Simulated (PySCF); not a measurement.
# C2H4BrCl (1-bromo-1-chloroethane): levels of theory compared

Aim: a comparison of 6 runs (HF/3-21G, HF/aug-cc-pVDZ, B3LYP/6-31G*, CAM-B3LYP/cc-pVDZ, PBE0/def2-SVP, MP2/aug-cc-pVDZ) of C2H4BrCl (1-bromo-1-chloroethane). 

The calculation is run with PySCF 2.14.0.

## Step 1: Starting point

C2H4BrCl has 8 atoms, charge 0, and is taken as a singlet. SMILES: `CC(Cl)Br`. Geometry: relaxed at PBE0-D4/def2-TZVP.

Bond lengths: C1–C2 1.503 Å, C2–Cl3 1.770 Å, C2–Br4 1.948 Å, C1–H5 1.090 Å, C1–H6 1.091 Å, C1–H7 1.092 Å, C2–H8 1.086 Å. Some angles: C1–C2–Cl3 111.2°, C1–C2–Br4 110.6°, Cl3–C2–Br4 110.6°, C1–C2–H8 112.9°, Cl3–C2–H8 106.6°, Br4–C2–H8 104.7°, C2–C1–H5 110.7°, C2–C1–H6 109.8°, C2–C1–H7 109.4°, H5–C1–H6 109.0°.

## Step 2: Energy and gradient at HF/3-21G (run 1)

geometry.xyz reads:

```xyz
8

C      0.165300     0.812500     0.022800
C     -0.091600    -0.665200     0.116100
Cl     1.308100    -1.595600    -0.439400
Br    -1.682700    -1.150500    -0.897800
H      0.352400     1.105700    -1.010200
H     -0.699500     1.363100     0.396600
H      1.039500     1.067300     0.626000
H     -0.299600    -0.994300     1.130100
```

input.py reads:

```python
from pyscf import gto, scf

molecule = gto.M(
    atom='geometry.xyz',
    verbose=3,
    max_memory=1860,
    charge=0,
    basis='3-21g',
)

hf = scf.RHF(molecule)
hf.conv_tol = 1e-10
hf.kernel()
if not hf.converged:
    hf = hf.newton().run(hf.mo_coeff, hf.mo_occ)

e_final = hf.e_tot
print('Final energy', e_final)
grad = hf.nuc_grad_method().kernel()
hf.analyze()
```

Started as:

```bash
$ OMP_NUM_THREADS=1 python input.py
```

The program printed:

```text
converged SCF energy = -3094.97018009875
Final energy -3094.970180098751
--------------- RHF gradients ---------------
         x                y                z
0 C    -0.0040794829    -0.0128760860    -0.0014958369
1 C     0.0284696009    -0.0105889964    -0.0278978390
2 Cl    -0.0345120381     0.0208555697     0.0124476097
3 Br     0.0132894407     0.0035921881     0.0084708917
4 H     0.0011800118     0.0016637208    -0.0060506891
5 H    -0.0054745472     0.0027020882     0.0022313032
6 H     0.0051089505     0.0003010335     0.0035996896
7 H    -0.0039819356    -0.0056495180     0.0086948708
----------------------------------------------
**** MO energy ****
MO #1   energy= -486.783195611443  occ= 2
MO #2   energy= -104.10901754486   occ= 2
MO #3   energy= -64.7911069517855  occ= 2
MO #4   energy= -57.9796138428155  occ= 2
MO #5   energy= -57.9776244903313  occ= 2
MO #6   energy= -57.977580261767   occ= 2
MO #7   energy= -11.3095188606897  occ= 2
MO #8   energy= -11.1975528037163  occ= 2
MO #9   energy= -10.505161390167   occ= 2
MO #10  energy= -9.78317711559088  occ= 2
MO #11  energy= -7.96902813343338  occ= 2
MO #12  energy= -7.96434345056378  occ= 2
MO #13  energy= -7.96425563442715  occ= 2
MO #14  energy= -7.36522334815218  occ= 2
MO #15  energy= -7.35424129424711  occ= 2
MO #16  energy= -7.35410542141871  occ= 2
MO #17  energy= -3.09499890852014  occ= 2
MO #18  energy= -3.09024163489232  occ= 2
MO #19  energy= -3.09011838957161  occ= 2
MO #20  energy= -3.07763454833141  occ= 2
MO #21  energy= -3.07763278321305  occ= 2
MO #22  energy= -1.19289657837145  occ= 2
MO #23  energy= -1.04929938326216  occ= 2
MO #24  energy= -0.990732183194869 occ= 2
MO #25  energy= -0.831986044285265 occ= 2
MO #26  energy= -0.667557772689622 occ= 2
MO #27  energy= -0.625664154221548 occ= 2
MO #28  energy= -0.596628803581654 occ= 2
MO #29  energy= -0.543753532116972 occ= 2
MO #30  energy= -0.514086668811045 occ= 2
MO #31  energy= -0.455397320398793 occ= 2
MO #32  energy= -0.441173077645537 occ= 2
MO #33  energy= -0.407239509265    occ= 2
MO #34  energy= -0.403517263938321 occ= 2
MO #35  energy= 0.136559449956909  occ= 0
MO #36  energy= 0.201391620811629  occ= 0
MO #37  energy= 0.261232278967761  occ= 0
MO #38  energy= 0.298792394788695  occ= 0
MO #39  energy= 0.327465491026738  occ= 0
MO #40  energy= 0.33525127806519   occ= 0
MO #41  energy= 0.375782636256812  occ= 0
MO #42  energy= 0.686766017978024  occ= 0
MO #43  energy= 0.756521121757283  occ= 0
MO #44  energy= 0.781712096244062  occ= 0
MO #45  energy= 0.798436604216356  occ= 0
MO #46  energy= 0.815027949143782  occ= 0
MO #47  energy= 0.832678335006628  occ= 0
MO #48  energy= 0.860846080036582  occ= 0
MO #49  energy= 0.925880179900727  occ= 0
MO #50  energy= 0.972800295166271  occ= 0
MO #51  energy= 0.986646265280597  occ= 0
MO #52  energy= 1.05765409132545   occ= 0
MO #53  energy= 1.07130732035      occ= 0
MO #54  energy= 1.13316594596467   occ= 0
MO #55  energy= 1.21411900371063   occ= 0
MO #56  energy= 1.32136072804108   occ= 0
MO #57  energy= 1.33343146304538   occ= 0
MO #58  energy= 1.33688903887291   occ= 0
MO #59  energy= 1.37218504570458   occ= 0
MO #60  energy= 1.90888127415898   occ= 0
MO #61  energy= 2.22020383278495   occ= 0
 ** Mulliken atomic charges  **
charge of    0C =     -0.25738
charge of    1C =     -0.08253
charge of    2Cl =     -0.09643
charge of    3Br =     -0.04374
charge of    4H =      0.11396
charge of    5H =      0.11076
charge of    6H =      0.10963
charge of    7H =      0.14572
Dipole moment(X, Y, Z, Debye): -0.30580,  1.90302,  1.52718
```

It took 8.4 s on 1 thread of Intel Xeon at 2.50GHz (Skylake/Cascade Lake), shared host; peak memory 0.13 GiB.

## Step 3: Energy and forces at HF/aug-cc-pVDZ (run 2)

calc.py reads:

```python
# CC(Cl)Br
import pyscf.grad
from pyscf import gto

molecule = gto.M(
    atom='''
C      0.312372     1.535402     0.043086
C     -0.173099    -1.257046     0.219397
Cl     2.471951    -3.015247    -0.830346
Br    -3.179842    -2.174130    -1.696596
H      0.665939     2.089470    -1.909001
H     -1.321863     2.575886     0.749465
H      1.964370     2.016905     1.182969
H     -0.566162    -1.878955     2.135579
''',
    verbose=4,
    max_memory=1860,
    unit='bohr',
    basis='aug-cc-pvdz',
    spin=0,
)

mf = molecule.RHF()
mf.conv_tol = 1e-10
mf.kernel()
if not mf.converged:
    mf = mf.newton().run(mf.mo_coeff, mf.mo_occ)

e_final = mf.e_tot
print('Final energy', e_final)
grad = mf.Gradients().kernel()
mf.analyze()
```

Started as:

```bash
$ OMP_NUM_THREADS=1 python calc.py
```

The program printed:

```text
PySCF version 2.14.0

[... 87 lines left out ...]
MO #2   energy= -104.843824758986  occ= 2
[... 12 lines left out ...]
MO #15  energy= -7.46383522564149  occ= 2
[... 12 lines left out ...]
MO #28  energy= -0.593779325755558 occ= 2
[... 12 lines left out ...]
MO #41  energy= 0.115245505643713  occ= 0
[... 12 lines left out ...]
MO #54  energy= 0.253620064696412  occ= 0
[... 12 lines left out ...]
MO #67  energy= 0.452790160490894  occ= 0
[... 12 lines left out ...]
MO #80  energy= 0.638710211086325  occ= 0
[... 12 lines left out ...]
MO #93  energy= 0.898800477539719  occ= 0
[... 12 lines left out ...]
MO #106 energy= 1.27376095085585   occ= 0
[... 12 lines left out ...]
MO #119 energy= 1.6370403530607    occ= 0
[... 12 lines left out ...]
MO #132 energy= 2.23303229590965   occ= 0
[... 12 lines left out ...]
MO #145 energy= 3.07128734593169   occ= 0
[... 117 lines left out ...]
pop of  4 H 3px           0.00069
pop of  4 H 3py           0.00094
pop of  4 H 3pz           0.00014
pop of  5 H 1s            0.88307
pop of  5 H 2s            0.00439
pop of  5 H 3s            0.00197
pop of  5 H 2px           0.00138
pop of  5 H 2py           0.00132
pop of  5 H 2pz           0.00036
pop of  5 H 3px           0.00036
pop of  5 H 3py           0.00069
pop of  5 H 3pz           0.00058
pop of  6 H 1s            0.88454
pop of  6 H 2s            0.00445
pop of  6 H 3s            0.00200
pop of  6 H 2px           0.00155
pop of  6 H 2py           0.00080
pop of  6 H 2pz           0.00067
pop of  6 H 3px           0.00030
pop of  6 H 3py           0.00091
pop of  6 H 3pz           0.00048
pop of  7 H 1s            0.85601
pop of  7 H 2s            0.00520
pop of  7 H 3s            0.00330
pop of  7 H 2px           0.00076
pop of  7 H 2py           0.00098
pop of  7 H 2pz           0.00223
pop of  7 H 3px           0.00085
pop of  7 H 3py           0.00090
pop of  7 H 3pz           0.00028
 ** Mulliken atomic charges  **
charge of    0C =     -0.25170
charge of    1C =      0.02403
charge of    2Cl =     -0.11459
charge of    3Br =     -0.10584
charge of    4H =      0.10841
charge of    5H =      0.10590
charge of    6H =      0.10430
charge of    7H =      0.12949
Dipole moment(X, Y, Z, Debye):  0.21661,  1.71138,  1.45283
```

Wall time 1.8 min (1 thread of Intel Xeon at 2.50GHz (Skylake/Cascade Lake), shared host); peak memory 0.54 GiB.

Run 3 isn't shown in full; the table further down has it.

## Step 4: Energy and gradient at CAM-B3LYP/cc-pVDZ (run 4)

calc.py reads:

```python
import pyscf.grad
from pyscf import gto, dft

mol = gto.M(
    atom='''
C    0.165300   0.812500   0.022800
C   -0.091600  -0.665200   0.116100
Cl   1.308100  -1.595600  -0.439400
Br  -1.682700  -1.150500  -0.897800
H    0.352400   1.105700  -1.010200
H   -0.699500   1.363100   0.396600
H    1.039500   1.067300   0.626000
H   -0.299600  -0.994300   1.130100
''',
    basis='cc-pvdz',
    max_memory=1860,
    spin=0,
    verbose=4,
)

ks = dft.RKS(mol)
ks.xc = 'cam-b3lyp'
ks.conv_tol = 1e-10
ks.grids.level = 5
ks.kernel()
if not ks.converged:
    ks = ks.newton().run(ks.mo_coeff, ks.mo_occ)

e_tot = ks.e_tot
print('Final energy', e_tot)
grad = ks.Gradients().kernel()
ks.analyze()
```

Started as:

```bash
$ OMP_NUM_THREADS=1 python calc.py
```

The program printed:

```text
PySCF version 2.14.0

[... 77 lines left out ...]
Final energy -3113.0409270115847
[... 23 lines left out ...]
MO #3   energy= -62.5877697439717  occ= 2
[... 8 lines left out ...]
MO #12  energy= -7.28916664443311  occ= 2
[... 8 lines left out ...]
MO #21  energy= -2.7094757916832   occ= 2
[... 8 lines left out ...]
MO #30  energy= -0.445033159967467 occ= 2
[... 8 lines left out ...]
MO #39  energy= 0.169275074105652  occ= 0
[... 8 lines left out ...]
MO #48  energy= 0.547187524564386  occ= 0
[... 8 lines left out ...]
MO #57  energy= 0.689593414867918  occ= 0
[... 8 lines left out ...]
MO #66  energy= 0.912169187120228  occ= 0
[... 8 lines left out ...]
MO #75  energy= 1.47135193970107   occ= 0
[... 8 lines left out ...]
MO #84  energy= 1.87888879603245   occ= 0
[... 8 lines left out ...]
MO #93  energy= 2.62320591479377   occ= 0
[... 65 lines left out ...]
pop of  3 Br 3dxy         1.99994
pop of  3 Br 3dyz         1.99994
pop of  3 Br 3dz^2        1.99994
pop of  3 Br 3dxz         1.99992
pop of  3 Br 3dx2-y2      1.99993
pop of  3 Br 4dxy         0.00169
pop of  3 Br 4dyz         0.00082
pop of  3 Br 4dz^2        0.00099
pop of  3 Br 4dxz         0.00433
pop of  3 Br 4dx2-y2      0.00271
pop of  4 H 1s            0.87252
pop of  4 H 2s            0.00850
pop of  4 H 2px           0.00008
pop of  4 H 2py           0.00017
pop of  4 H 2pz           0.00113
pop of  5 H 1s            0.87476
pop of  5 H 2s            0.00779
pop of  5 H 2px           0.00077
pop of  5 H 2py           0.00049
pop of  5 H 2pz           0.00015
pop of  6 H 1s            0.87597
pop of  6 H 2s            0.00788
pop of  6 H 2px           0.00085
pop of  6 H 2py           0.00018
pop of  6 H 2pz           0.00035
pop of  7 H 1s            0.85238
pop of  7 H 2s            0.01030
pop of  7 H 2px           0.00027
pop of  7 H 2py           0.00029
pop of  7 H 2pz           0.00131
 ** Mulliken atomic charges  **
charge of    0C =     -0.28927
charge of    1C =     -0.01028
charge of    2Cl =     -0.09623
charge of    3Br =     -0.08809
charge of    4H =      0.11760
charge of    5H =      0.11605
charge of    6H =      0.11477
charge of    7H =      0.13544
Dipole moment(X, Y, Z, Debye):  0.10733,  1.51539,  1.28496
```

Run time: 2.7 min. Hardware: 1 thread of Intel Xeon at 2.50GHz (Skylake/Cascade Lake), shared host; peak memory 0.92 GiB.

Run 5 isn't shown in full; the table further down has it.

## Step 5: Energy and gradient at MP2/aug-cc-pVDZ (run 6)

run.py reads:

```python
import pyscf.grad
from pyscf import gto, mp

system = gto.Mole()
system.atom = '''
C        0.165300       0.812500       0.022800
C       -0.091600      -0.665200       0.116100
Cl       1.308100      -1.595600      -0.439400
Br      -1.682700      -1.150500      -0.897800
H        0.352400       1.105700      -1.010200
H       -0.699500       1.363100       0.396600
H        1.039500       1.067300       0.626000
H       -0.299600      -0.994300       1.130100
'''
system.verbose = 4
system.basis = 'aug-cc-pvdz'
system.max_memory = 1860
system.build()

hf = system.RHF()
hf.conv_tol = 1e-10
hf.kernel()
if not hf.converged:
    hf = hf.newton().run(hf.mo_coeff, hf.mo_occ)

pt = mp.MP2(hf, frozen=16).run()
energy = pt.e_tot
print('E = %.10f Eh' % energy)
grad = pt.Gradients().kernel()
dip = hf.dip_moment()
pop, q = hf.mulliken_pop()
```

Started as:

```bash
$ OMP_NUM_THREADS=1 python run.py
```

The program printed:

```text
PySCF version 2.14.0

[... 64 lines left out ...]
converged SCF energy = -3109.96548228772
[... 17 lines left out ...]
Dipole moment(X, Y, Z, Debye):  0.21661,  1.71138,  1.45283
[... 115 lines left out ...]
pop of  4 H 2pz           0.01966
pop of  4 H 3px          -0.01899
pop of  4 H 3py          -0.01316
pop of  4 H 3pz          -0.01427
pop of  5 H 1s            0.76256
pop of  5 H 2s            0.27060
pop of  5 H 3s            0.00123
pop of  5 H 2px           0.01501
pop of  5 H 2py           0.00865
pop of  5 H 2pz           0.00696
pop of  5 H 3px          -0.00876
pop of  5 H 3py          -0.01621
pop of  5 H 3pz          -0.02381
pop of  6 H 1s            0.76199
pop of  6 H 2s            0.27008
pop of  6 H 3s            0.00572
pop of  6 H 2px           0.01550
pop of  6 H 2py           0.00525
pop of  6 H 2pz           0.00983
pop of  6 H 3px          -0.01577
pop of  6 H 3py          -0.01484
pop of  6 H 3pz          -0.02468
pop of  7 H 1s            0.76143
pop of  7 H 2s            0.19726
pop of  7 H 3s            0.00268
pop of  7 H 2px           0.00291
pop of  7 H 2py           0.00521
pop of  7 H 2pz           0.01948
pop of  7 H 3px          -0.02188
pop of  7 H 3py          -0.01261
pop of  7 H 3pz          -0.01765
 ** Mulliken atomic charges  **
charge of    0C =      0.61310
charge of    1C =     -0.86451
charge of    2Cl =     -0.09485
charge of    3Br =      0.30156
charge of    4H =      0.01084
charge of    5H =     -0.01623
charge of    6H =     -0.01307
charge of    7H =      0.06317
```

It took 3 min on 1 thread of Intel Xeon at 2.50GHz (Skylake/Cascade Lake), shared host; peak memory 2 GiB.

## Step 6: All runs side by side

```
run                               level  Cartesian functions  integration grid  frozen core orbitals   energy (Eh)  dipole moment (D) of the reference  HOMO energy (eV)  LUMO energy (eV)  wall time
  1                            HF/3-21G                   no                 –                     –  -3094.970180                                2.46            -10.98              3.72      8.4 s
  2                      HF/aug-cc-pVDZ                   no                 –                     –  -3109.965482                                2.26            -11.19              0.95    1.8 min
  3  B3LYP/6-31G* (Cartesian functions)                  yes                 5                     –  -3112.700808                                2.14             -7.81             -0.72       85 s
  4                   CAM-B3LYP/cc-pVDZ                   no                 5                     –  -3113.040927                                1.99             -9.33              0.87    2.7 min
  5                       PBE0/def2-SVP                   no                 5                     –  -3111.916185                                1.96             -8.01             -0.24       64 s
  6                     MP2/aug-cc-pVDZ                   no                 –                    16  -3110.557004                                2.26            -11.19              0.95      3 min
```

## Step 7: What came out

```
                                           quantity           value
                                run 6: total energy  -3110.55700 Eh
        run 6: dipole moment (Hartree–Fock density)          2.26 D
         run 6: HOMO energy (Hartree–Fock orbitals)       -11.19 eV
         run 6: LUMO energy (Hartree–Fock orbitals)         0.95 eV
       run 6: HOMO–LUMO gap (Hartree–Fock orbitals)        12.14 eV
run 6: correlation energy (16 core orbitals frozen)      -591.5 mEh
                    run 6: largest force on an atom      0.539 eV/Å
```

**Reading.** Among the runs that give it from their own density at one geometry, the dipole moment runs from 1.96 D (PBE0/def2-SVP) to 2.46 D (HF/3-21G). Basis or surroundings differ between these two runs. Among the runs that give it from their own density at one geometry, the HOMO–LUMO gap runs from 7.08 eV (B3LYP/6-31G*) to 14.70 eV (HF/3-21G). Totals of different functionals can't be ranked against each other. All runs together took 10 min, the longest 3 min.
